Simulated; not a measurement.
# Y3B2: one candidate structure, part 3 of 3

Where does Y3B2 go from the start given, corundum type (R-3c, No. 167)?

DFT PBE, scalar-relativistic, plane waves, PAW.

## (4) The relaxation

The input, input.yaml:

```yaml
crystal:
  lattice:
    - [3.2474621848, 1.8749231666, 6.1827152258]
    - [-3.2474621848, 1.8749231666, 6.1827152258]
    - [0.0, -3.7498463331, 6.1827152258]
  atoms:
    - { symbol: "Y", position: [0.5584288079, 0.9415711921, 0.25] }
    - { symbol: "Y", position: [0.25, 0.5584288079, 0.9415711921] }
    - { symbol: "Y", position: [0.9415711921, 0.25, 0.5584288079] }
    - { symbol: "Y", position: [0.4415711921, 0.0584288079, 0.75] }
    - { symbol: "Y", position: [0.75, 0.4415711921, 0.0584288079] }
    - { symbol: "Y", position: [0.0584288079, 0.75, 0.4415711921] }
    - { symbol: B, position: [0.3468129754, 0.3468129754, 0.3468129754] }
    - { symbol: B, position: [0.1531870246, 0.1531870246, 0.1531870246] }
    - { symbol: B, position: [0.6531870246, 0.6531870246, 0.6531870246] }
    - { symbol: B, position: [0.8468129754, 0.8468129754, 0.8468129754] }
basis:
  ecutwfc: 420
kpoints:
  mp_grid: { grid: [6, 6, 6] }
hamiltonian:
  xc: pbe
scf:
  occupations: { method: gaussian, width: 0.1 }
output:
  forces: true
  stress: true
  eigenvalues: true
relax:
  adjacent_minimum: "off"
  f_tol: 0.01
  max_steps: 80
  cell: { stress_tol: 0.05 }
```

On the command line:

```
$ dft run input.yaml --threads 1 --pin off --max-ram 2560MiB --backend cpu --events-out ev --progress --plain --runs-dir out
```

Standard output:

```text
Warning: RAYON_NUM_THREADS=1 ignored (pool sized by the plan → 1); use --threads N
Engine: dft, x86_64-unknown-linux-gnu
Pseudopotentials: kind: paw
Pseudopotential: Y, paw, valence charge 11, recommended cutoff 420 eV (normal), Y.paw
Pseudopotential: B, paw, valence charge 3, recommended cutoff 420 eV (normal), B.paw
Functional definition: PBE
  parameter kappa = 0.804
  parameter beta = 0.06672455060314922
  exchange = pbe_x(kappa = kappa, mu = beta*pi^2/3)
  correlation = pbe_c(beta = beta)
Crystal: 10 atoms, lattice volume = 225.870 Å³
Basis set: ecut = 420 eV, 4413 PW (Γ), exchange–correlation on 100×100×100 points (8 copies of the dense FFT grid, shifted against one another)
Bands: 49, of which v1, the nominal top of the filled ones, is band 39 counted from 1 (38 counted from 0)
Symmetry: 12 space group operations
Space group: R-3c (ITA 167), of the structure as read, at distance tolerance 6.1e-5 Å
k-points: 32 of 216
Non-local potential: Y, projectors of the file, l = 0: 3, l = 1: 2, l = 2: 2, l = 3: 1
Non-local potential: B, projectors of the file, l = 0: 2, l = 1: 2, l = 2: 1
PAW form: soft (Blöchl's): semilocal exchange-correlation on the pseudo side does not see the compensation charge
PAW one-centre angular grid: Y, 590 points (default); XC on 64 Gauss nodes
PAW one-centre angular grid: B, 110 points (default); XC on 64 Gauss nodes
Initial density: superposition of atomic densities (neutral atoms: chi_scale 0, normalization atom), corrected by the library's trained network
Initial wavefunctions: pseudopotential atomic-orbital guess
Functional: x = pbe(κ = 0.804, μ = 0.2195149727645171), c = pbe(β = 0.06672455060314922)
SCF iter   1: F=—  HF=-23715.679447 eV  |F-HF|=—  |Δ(HF+E_count)|=         —  Δρ=4.39e-3  dr2=9.51e-2  ethr=1.77e-3  ⟨swp⟩=5.1  Hψ=6343  notcnv=0
preconditioner: auto → Kerker (q_TF=auto, 2.285 Å⁻¹)  [metal: Δε(μ)=0.012 eV  Ē_g=3.714 eV  σ=0.100 eV  W_gap=0.07  n_scr=52 (ndim 8)  ℏωp=13.5 eV  f_vac=0.000  D(μ)=8.72/eV (n_scr^D=70)]
SCF iter   2: F=—  HF=-23715.665992 eV  |F-HF|=—  |Δ(HF+E_count)|=   1.35e-2  Δρ=2.20e-3  dr2=1.87e-2  ethr=1.22e-4  ⟨swp⟩=2.2  Hψ=2056  notcnv=0
SCF iter   3: F=—  HF=-23715.664428 eV  |F-HF|=—  |Δ(HF+E_count)|=   1.56e-3  Δρ=8.78e-4  dr2=3.80e-3  ethr=2.39e-5  ⟨swp⟩=1.0  Hψ=1499  notcnv=0
SCF iter   4: F=—  HF=-23715.664175 eV  |F-HF|=—  |Δ(HF+E_count)|=   2.53e-4  Δρ=2.32e-4  dr2=2.17e-4  ethr=4.88e-6  ⟨swp⟩=2.0  Hψ=1829  notcnv=0
SCF iter   5: F=—  HF=-23715.664169 eV  |F-HF|=—  |Δ(HF+E_count)|=   6.10e-6  Δρ=5.24e-5  dr2=9.22e-6  ethr=2.78e-7  ⟨swp⟩=2.0  Hψ=1979  notcnv=0
SCF iter   6: F=—  HF=-23715.664251 eV  |F-HF|=—  |Δ(HF+E_count)|=   8.24e-5  Δρ=1.22e-5  dr2=4.80e-7  ethr=1.18e-8  ⟨swp⟩=2.1  Hψ=1897  notcnv=0
SCF iter   7: F=-23715.664251 eV  HF=-23715.664251 eV  |F-HF|=1.66e-9  |Δ(HF+E_count)|=   4.35e-8  Δρ=2.42e-6  dr2=1.49e-8  ethr=1.28e-10  ⟨swp⟩=9.2  Hψ=5794  notcnv=0
SCF 1 converged in 7 iterations: F = -23715.664251 eV  dr2 = 1.49e-8
relax step   1: F+E_penalty+E_count = -23715.66425117 eV  Δ(F+E_penalty+E_count) = +0.000e0 eV  max|allowed force component| = 4.215e-2 eV/Å  Δτ_max = 0.0000 Å  P = -0.017 GPa  Ω = 225.870 Å³  (7 SCF iters, dr2 threshold 1.00e-7 eV, accepted)
Crystal: 10 atoms, lattice volume = 225.912 Å³
Basis set: ecut = 420 eV, 4407 PW (Γ), exchange–correlation on 100×100×100 points (8 copies of the dense FFT grid, shifted against one another)
Initial density: handed on by an earlier stage of this run
Initial wavefunctions: those handed on with the density
iter 1 solved again at ethr=6.52e-6 eV; its pass at ethr=3.10e-3 eV (dr2=5.08e-3 eV) is discarded
SCF iter   1: F=—  HF=-23715.656337 eV  |F-HF|=—  |Δ(HF+E_count)|=         —  Δρ=1.58e-3  dr2=5.06e-3  ethr=6.52e-6  ⟨swp⟩=1.1  Hψ=7131  notcnv=0
preconditioner: auto → Kerker (q_TF=auto, 2.285 Å⁻¹)  [metal: Δε(μ)=0.013 eV  Ē_g=3.698 eV  σ=0.100 eV  W_gap=0.07  n_scr=52 (ndim 8)  ℏωp=13.5 eV  f_vac=0.000  D(μ)=8.31/eV (n_scr^D=58)]
SCF iter   2: F=—  HF=-23715.655915 eV  |F-HF|=—  |Δ(HF+E_count)|=   4.23e-4  Δρ=9.26e-4  dr2=1.86e-3  ethr=6.48e-6  ⟨swp⟩=1.0  Hψ=1568  notcnv=0
SCF iter   3: F=—  HF=-23715.655699 eV  |F-HF|=—  |Δ(HF+E_count)|=   2.15e-4  Δρ=1.69e-4  dr2=1.32e-4  ethr=2.39e-6  ⟨swp⟩=2.0  Hψ=1939  notcnv=0
SCF iter   4: F=—  HF=-23715.655682 eV  |F-HF|=—  |Δ(HF+E_count)|=   1.77e-5  Δρ=6.84e-5  dr2=1.03e-5  ethr=1.70e-7  ⟨swp⟩=2.0  Hψ=2049  notcnv=0
SCF iter   5: F=—  HF=-23715.655756 eV  |F-HF|=—  |Δ(HF+E_count)|=   7.39e-5  Δρ=1.33e-5  dr2=6.35e-7  ethr=1.32e-8  ⟨swp⟩=2.3  Hψ=2269  notcnv=0
SCF iter   6: F=-23715.655756 eV  HF=-23715.655756 eV  |F-HF|=2.88e-8  |Δ(HF+E_count)|=   2.44e-8  Δρ=3.59e-6  dr2=7.51e-8  ethr=1.42e-10  ⟨swp⟩=5.4  Hψ=5341  notcnv=0
SCF 2 converged in 6 iterations: F = -23715.655756 eV  dr2 = 7.51e-8
relax step   2: F+E_penalty+E_count = -23715.65575558 eV  Δ(F+E_penalty+E_count) = +8.496e-3 eV  max|allowed force component| = 1.082e-1 eV/Å  Δτ_max = 0.0279 Å  P = -0.005 GPa  Ω = 225.912 Å³  energy of the carried Pulay correction = -9.919e-6 eV  (6 SCF iters, dr2 threshold 1.11e-7 eV, rejected (line search))
Crystal: 10 atoms, lattice volume = 225.713 Å³
Basis set: ecut = 420 eV, 4401 PW (Γ), exchange–correlation on 100×100×100 points (8 copies of the dense FFT grid, shifted against one another)
iter 1 solved again at ethr=1.10e-5 eV; its pass at ethr=3.10e-3 eV (dr2=8.59e-3 eV) is discarded
SCF iter   1: F=—  HF=-23715.665036 eV  |F-HF|=—  |Δ(HF+E_count)|=         —  Δρ=1.72e-3  dr2=8.76e-3  ethr=1.10e-5  ⟨swp⟩=2.0  Hψ=7046  notcnv=0
preconditioner: auto → Kerker (q_TF=auto, 2.285 Å⁻¹)  [metal: Δε(μ)=0.015 eV  Ē_g=3.683 eV  σ=0.100 eV  W_gap=0.08  n_scr=52 (ndim 8)  ℏωp=13.5 eV  f_vac=0.000  D(μ)=8.80/eV (n_scr^D=70)]
SCF iter   2: F=—  HF=-23715.663824 eV  |F-HF|=—  |Δ(HF+E_count)|=   1.21e-3  Δρ=9.23e-4  dr2=2.36e-3  ethr=1.10e-5  ⟨swp⟩=1.1  Hψ=1571  notcnv=0
SCF iter   3: F=—  HF=-23715.663345 eV  |F-HF|=—  |Δ(HF+E_count)|=   4.79e-4  Δρ=2.08e-4  dr2=2.42e-4  ethr=3.02e-6  ⟨swp⟩=2.0  Hψ=1951  notcnv=0
SCF iter   4: F=—  HF=-23715.663305 eV  |F-HF|=—  |Δ(HF+E_count)|=   3.93e-5  Δρ=5.77e-5  dr2=1.48e-5  ethr=3.10e-7  ⟨swp⟩=2.0  Hψ=2065  notcnv=0
SCF iter   5: F=—  HF=-23715.663308 eV  |F-HF|=—  |Δ(HF+E_count)|=   2.14e-6  Δρ=2.45e-5  dr2=2.24e-6  ethr=1.89e-8  ⟨swp⟩=2.0  Hψ=2058  notcnv=0
SCF iter   6: F=—  HF=-23715.663382 eV  |F-HF|=—  |Δ(HF+E_count)|=   7.40e-5  Δρ=6.72e-6  dr2=1.73e-7  ethr=2.87e-9  ⟨swp⟩=2.0  Hψ=2230  notcnv=0
SCF iter   7: F=—  HF=-23715.663382 eV  |F-HF|=—  |Δ(HF+E_count)|=   2.77e-8  Δρ=1.39e-6  dr2=7.62e-9  ethr=2.22e-10  ⟨swp⟩=2.0  Hψ=2073  notcnv=0
SCF iter   8: F=—  HF=-23715.663382 eV  |F-HF|=—  |Δ(HF+E_count)|=  5.31e-10  Δρ=4.46e-7  dr2=8.57e-10  ethr=9.77e-12  ⟨swp⟩=2.0  Hψ=2095  notcnv=0
SCF iter   9: F=-23715.663382 eV  HF=-23715.663382 eV  |F-HF|=5.46e-11  |Δ(HF+E_count)|=  6.55e-11  Δρ=1.10e-7  dr2=6.13e-11  ethr=1.00e-12  ⟨swp⟩=4.1  Hψ=4756  notcnv=0
SCF 3 converged in 9 iterations: F = -23715.663382 eV  dr2 = 6.13e-11
relax step   3: F+E_penalty+E_count = -23715.66338156 eV  Δ(F+E_penalty+E_count) = +8.696e-4 eV  max|allowed force component| = 6.858e-2 eV/Å  Δτ_max = 0.0136 Å  P = -0.012 GPa  Ω = 225.713 Å³  energy of the carried Pulay correction = +3.647e-5 eV  (9 SCF iters, rejected (line search))
[... 12 lines left out ...]
relax step   4: F+E_penalty+E_count = -23715.66539004 eV  Δ(F+E_penalty+E_count) = -1.139e-3 eV  max|allowed force component| = 7.049e-3 eV/Å  Δτ_max = 0.0066 Å  P = +0.009 GPa  Ω = 225.760 Å³  energy of the carried Pulay correction = +2.555e-5 eV  (8 SCF iters, accepted)
[... 9 lines left out ...]
relax step   5: F+E_penalty+E_count = -23715.66541653 eV  Δ(F+E_penalty+E_count) = -2.649e-5 eV  max|allowed force component| = 2.681e-3 eV/Å  Δτ_max = 0.0003 Å  P = -0.031 GPa  Ω = 225.882 Å³  energy of the carried Pulay correction = -2.845e-6 eV  (5 SCF iters, dr2 threshold 1.43e-8 eV, accepted)
[... 11 lines left out ...]
relax step   6: F+E_penalty+E_count = -23715.66539138 eV  Δ(F+E_penalty+E_count) = +2.515e-5 eV  max|allowed force component| = 1.092e-2 eV/Å  Δτ_max = 0.0027 Å  P = +0.084 GPa  Ω = 225.546 Å³  energy of the carried Pulay correction = +7.531e-5 eV  (6 SCF iters, dr2 threshold 7.30e-9 eV, rejected (line search))
[... 11 lines left out ...]
relax step   7: F+E_penalty+E_count = -23715.66546665 eV  Δ(F+E_penalty+E_count) = -5.012e-5 eV  max|allowed force component| = 1.183e-4 eV/Å  Δτ_max = 0.0011 Å  P = -0.000 GPa  Ω = 225.787 Å³  energy of the carried Pulay correction = +1.928e-5 eV  (7 SCF iters, accepted)
Initial wavefunctions: pseudopotential atomic-orbital guess (no wavefunctions were taken with the density)
iter 1 solved again at ethr=2.10e-7 eV; its pass at ethr=3.10e-3 eV (dr2=1.64e-4 eV) is discarded
SCF iter   1: F=—  HF=-23715.665372 eV  |F-HF|=—  |Δ(HF+E_count)|=         —  Δρ=4.12e-6  dr2=2.82e-9  ethr=2.10e-7  ⟨swp⟩=2.9  Hψ=9863  notcnv=0
eigensolver tolerance schedule: the retry pair's looser diagonalisation over-reported the residual by 57929.56 of it (diagonalisation noise at an unbounded share of the residual, at the tolerance the schedule requests for it); recorded, not acted on — ethr = c·dr2/N_el stays at c = 1.0e-1
preconditioner: auto → Kerker (q_TF=auto, 2.285 Å⁻¹)  [metal: Δε(μ)=0.010 eV  Ē_g=3.688 eV  σ=0.100 eV  W_gap=0.05  n_scr=52 (ndim 8)  ℏωp=13.5 eV  f_vac=0.000  D(μ)=8.70/eV (n_scr^D=70)]
SCF iter   2: F=—  HF=-23715.665453 eV  |F-HF|=—  |Δ(HF+E_count)|=   8.12e-5  Δρ=2.18e-6  dr2=8.65e-10  ethr=3.62e-12  ⟨swp⟩=3.7  Hψ=3546  notcnv=0
SCF iter   3: F=-23715.665453 eV  HF=-23715.665453 eV  |F-HF|=2.55e-10  |Δ(HF+E_count)|=   3.50e-8  Δρ=2.89e-7  dr2=9.65e-11  ethr=1.00e-12  ⟨swp⟩=5.2  Hψ=6556  notcnv=0
SCF 8 converged in 3 iterations: F = -23715.665453 eV  dr2 = 9.65e-11
relax step   8: F+E_penalty+E_count = -23715.66545304 eV  Δ(F+E_penalty+E_count) = +1.362e-5 eV  max|allowed force component| = 1.132e-4 eV/Å  Δτ_max = 0.0000 Å  P = -0.000 GPa  Ω = 225.787 Å³  stress off target by 8.44e-4 GPa  SCF on the basis re-selected at this cell (its energy is not comparable with the rows above)  (3 SCF iters)
basis re-selected at this cell: Δ(F+E_penalty+E_count) = +1.362e-5 eV, ΔP = -0.000 GPa vs the last step (what re-selecting the basis moved, of the pressure what is left beyond the Pulay correction that the steps carried, after the strain that the cell walked since its last selection, with what the two solves' SCF thresholds leave and, on support functions, any second-order correction that the steps lacked; it is no measure of the basis error at this ecutwfc). This SCF's stress stands 8.44e-4 GPa from its target on what of the cell is left free (relax.cell.stress_tol is 5.00e-2 GPa) and its largest allowed force component is 1.13e-4 eV/Å (relax.f_tol is 1.00e-2 eV/Å): within both
SCF converged after 3 iterations
Free energy (F): -23715.665453 eV
Harris-Foulkes:  -23715.665453 eV  (|F-HF|=2.55e-10)
Internal energy: -23715.621950 eV  (E = F + TS)
E sigma→0 (E₀):  -23715.643701 eV
Entropy (-TS):   -0.043503 eV (-4.350 meV/atom)
Fermi energy:    8.741231 eV
--- Per-component energies (eV) ---
  E_band       = -676.233366
  E_kinetic    = 2006.414420
  E_local      = -3819.327725  (includes V_loc(G=0)·N_el)
  E_nonlocal   = 349.045559
  E_hartree    = 1229.023302
  E_xc         = -1163.864808
  E_vxc        = -1340.745657  (∫ρ·V_xc dr)
  E_paw        = -17265.989822  (= ΣΔE_a)
  E_vpaw       = -329.666554  (= ΣTr[D̂ρ^β])
  E_aug_tail   = 0.000010  (compensation charges beyond the density's cutoff)
  E_ewald      = -5050.922887
  E_smearing   = -0.043503  (= −TS)
  E_closure    = -0.000000  (closes the sum)
  Σ components = -23715.665453   (vs F -23715.665453, Δ=0.00e0)
--- Forces (eV/Å), atoms counted from 1 ---
  atom   1  Y     -0.00003602     0.00000000    -0.00000000
  atom   2  Y      0.00001801    -0.00003120     0.00000000
  atom   3  Y      0.00001801     0.00003120    -0.00000000
  atom   4  Y      0.00003602    -0.00000000     0.00000000
  atom   5  Y     -0.00001801     0.00003120    -0.00000000
  atom   6  Y     -0.00001801    -0.00003120     0.00000000
  atom   7  B     -0.00000000     0.00000000     0.00011317
  atom   8  B     -0.00000000    -0.00000000    -0.00011317
  atom   9  B      0.00000000    -0.00000000    -0.00011317
  atom  10  B      0.00000000     0.00000000     0.00011317
  max |Σ_I F_I| component: 4.63e-18 eV/Å
--- Stress (GPa, compression-positive) ---
       -0.000844      -0.000000       0.000000
       -0.000000      -0.000844       0.000000
        0.000000       0.000000       0.000821
  P = ⅓ Tr σ = -0.0003 GPa (-0.003 kbar)
--- Band table (eV; the first three rows and the last of 32) ---
  k-point 0: bands = ["-33.1634", "-33.1279", "-33.1107", "-33.1107", "-33.1050", "-33.1050", "-13.4142", "-13.3734", "-13.3616", "-13.3616", "-13.2949", "-13.2712", "-13.2712", "-13.2253", "-13.2092", "-13.1834", "-13.1834", "-13.0195", "-13.0195", "-12.9826", "-12.9826", "-12.9551", "-12.9459", "-12.9459", "1.8186", "3.6078", "3.8792", "4.0026", "6.0866", "6.7649", "6.7649", "7.5465", "7.5465", "7.7291", "8.2545", "8.2545", "8.3054", "8.6810", "8.6810", "8.8965", "9.0698", "9.9229", "10.2678", "10.2678", "10.6316", "10.8180", "10.8180", "11.1690", "11.1690"]
  k-point 1: bands = ["-33.1601", "-33.1277", "-33.1123", "-33.1110", "-33.1060", "-33.1056", "-13.4020", "-13.3862", "-13.3808", "-13.3611", "-13.3029", "-13.2641", "-13.2469", "-13.2049", "-13.1875", "-13.1779", "-13.1752", "-13.0269", "-13.0206", "-12.9995", "-12.9946", "-12.9690", "-12.9546", "-12.9483", "1.9638", "3.5817", "3.7708", "3.9102", "6.2153", "6.8339", "6.8401", "7.2611", "7.5097", "7.9645", "8.1086", "8.2422", "8.2893", "8.6645", "8.7049", "8.7594", "9.3159", "9.8711", "9.9826", "10.1979", "10.3964", "10.7102", "10.9292", "10.9341", "11.2631"]
  k-point 2: bands = ["-33.1512", "-33.1304", "-33.1138", "-33.1113", "-33.1082", "-33.1078", "-13.4094", "-13.4022", "-13.3649", "-13.3298", "-13.3188", "-13.2536", "-13.2390", "-13.2188", "-13.1491", "-13.1399", "-13.1295", "-13.0544", "-13.0456", "-13.0267", "-13.0132", "-13.0036", "-12.9556", "-12.9536", "2.3625", "3.4394", "3.5467", "3.7096", "6.6037", "6.7861", "6.9109", "7.2908", "7.3863", "7.7690", "8.0636", "8.3219", "8.3533", "8.4089", "8.8087", "8.8111", "9.2563", "9.5122", "9.6566", "10.1183", "10.2476", "10.4490", "11.0150", "11.2368", "11.4462"]
  k-point 31: bands = ["-33.1457", "-33.1457", "-33.1078", "-33.1078", "-33.1078", "-33.1078", "-13.3558", "-13.3558", "-13.3090", "-13.3090", "-13.3090", "-13.3090", "-13.2664", "-13.2664", "-13.1183", "-13.1183", "-13.1035", "-13.1035", "-13.1035", "-13.1035", "-12.9712", "-12.9712", "-12.9712", "-12.9712", "2.7320", "2.7320", "3.7652", "3.7652", "6.9885", "6.9885", "7.3317", "7.3317", "7.3317", "7.3317", "8.1999", "8.1999", "8.1999", "8.1999", "8.3666", "8.3666", "9.4486", "9.4486", "10.1418", "10.1418", "10.1418", "10.1418", "11.8387", "11.8387", "12.0823"]
--- Relaxed structure (7 steps of the walk, 4 accepted, 1 SCFs on fresh bases) ---
  F+E_penalty+E_count = -23715.66545304 eV   max|allowed force component| = 1.132e-4 eV/Å   (the final SCF, on the basis selected at the relaxed cell)
  cell:  # Å, volume = 225.7869 Å³
    - [3.2428741932340817, 1.8722742884284955, 6.197948999869604]
    - [-3.2428741932340817, 1.8722742884284955, 6.197948999869604]
    - [1.629385211802959e-35, -3.7445485768068676, 6.197948999884746]
  atoms:
    - { symbol: Y, position: [0.5582592955346382, 0.9417407044653617, 0.24999999999999994] }
    - { symbol: Y, position: [0.24999999999999983, 0.558259295534638, 0.9417407044653615] }
    - { symbol: Y, position: [0.9417407044653617, 0.2499999999999999, 0.558259295534638] }
    - { symbol: Y, position: [0.44174070446536196, 0.05825929553463821, 0.7499999999999998] }
    - { symbol: Y, position: [0.7499999999999999, 0.4417407044653618, 0.058259295534638156] }
    - { symbol: Y, position: [0.0582592955346381, 0.75, 0.4417407044653619] }
    - { symbol: B, position: [0.3472162037511309, 0.3472162037511309, 0.3472162037511308] }
    - { symbol: B, position: [0.152783796248869, 0.152783796248869, 0.152783796248869] }
    - { symbol: B, position: [0.652783796248869, 0.652783796248869, 0.6527837962488688] }
    - { symbol: B, position: [0.8472162037511309, 0.8472162037511309, 0.8472162037511308] }
```

It took 85 s on 1 thread of Intel Xeon 6975P-C (Granite Rapids), shared host; peak memory 0.67 GiB.

The steps of the relaxation:

| step | energy from step 1 (eV/cell) | largest force component (eV/Å) | pressure (GPa) | volume (Å³) |
| --- | --- | --- | --- | --- |
| 1 | 0.0000 | 0.0422 | -0.02 | 225.87 |
| 2 | 0.0085 | 0.1082 | 0.00 | 225.91 |
| 3 | 0.0009 | 0.0686 | -0.01 | 225.71 |
| 4 | -0.0011 | 0.0070 | 0.01 | 225.76 |
| 5 | -0.0012 | 0.0027 | -0.03 | 225.88 |
| 6 | -0.0011 | 0.0109 | 0.08 | 225.55 |
| 7 | -0.0012 | 0.0001 | 0.00 | 225.79 |
| 8 | -0.0012 | 0.0001 | 0.00 | 225.79 |

Step 1 is the start. Step 8 repeats the geometry before it on a plane-wave basis chosen anew for that cell, so its energy need not be comparable with the rows above. Steps 2, 3, 6 were tried and not accepted.

Lengths and angles in the start's conventional setting:

|  | before | after | change |
| --- | --- | --- | --- |
| a (Å) | 6.495 | 6.486 | -0.1 % |
| b (Å) | 6.495 | 6.486 | -0.1 % |
| c (Å) | 18.548 | 18.594 | +0.2 % |
| volume (Å³/atom) | 22.59 | 22.58 | 0.0 % |
| shortest distance (Å) | 2.597 | 2.592 | -0.2 % |
| space group (0.01 Å) | R-3c | R-3c | same |

Forces and stress were held to the start's 12 operations: a distortion of lower symmetry was not tested.

## (5) Results

This closing draws on all 3 parts. Changes of volume or cell count from the first structure of part 1.

Formation energies count from the elements, computed with the same settings in runs not shown here.

```
                          quantity                                                                        value
               cell (conventional)  a = 6.486 Å, b = 6.486 Å, c = 18.594 Å, α = 90.00°, β = 90.00°, γ = 120.00°
                       space group                                                               R-3c (No. 167)
                            volume                                                                22.58 Å³/atom
                   gap on the mesh                                                                 none (metal)
formation energy from the elements                                                               +0.003 eV/atom
```

In words: The space group stayed R-3c, and from the first guess the volume went from 18.95 to 22.58 Å³/atom. Its formation energy is near zero.
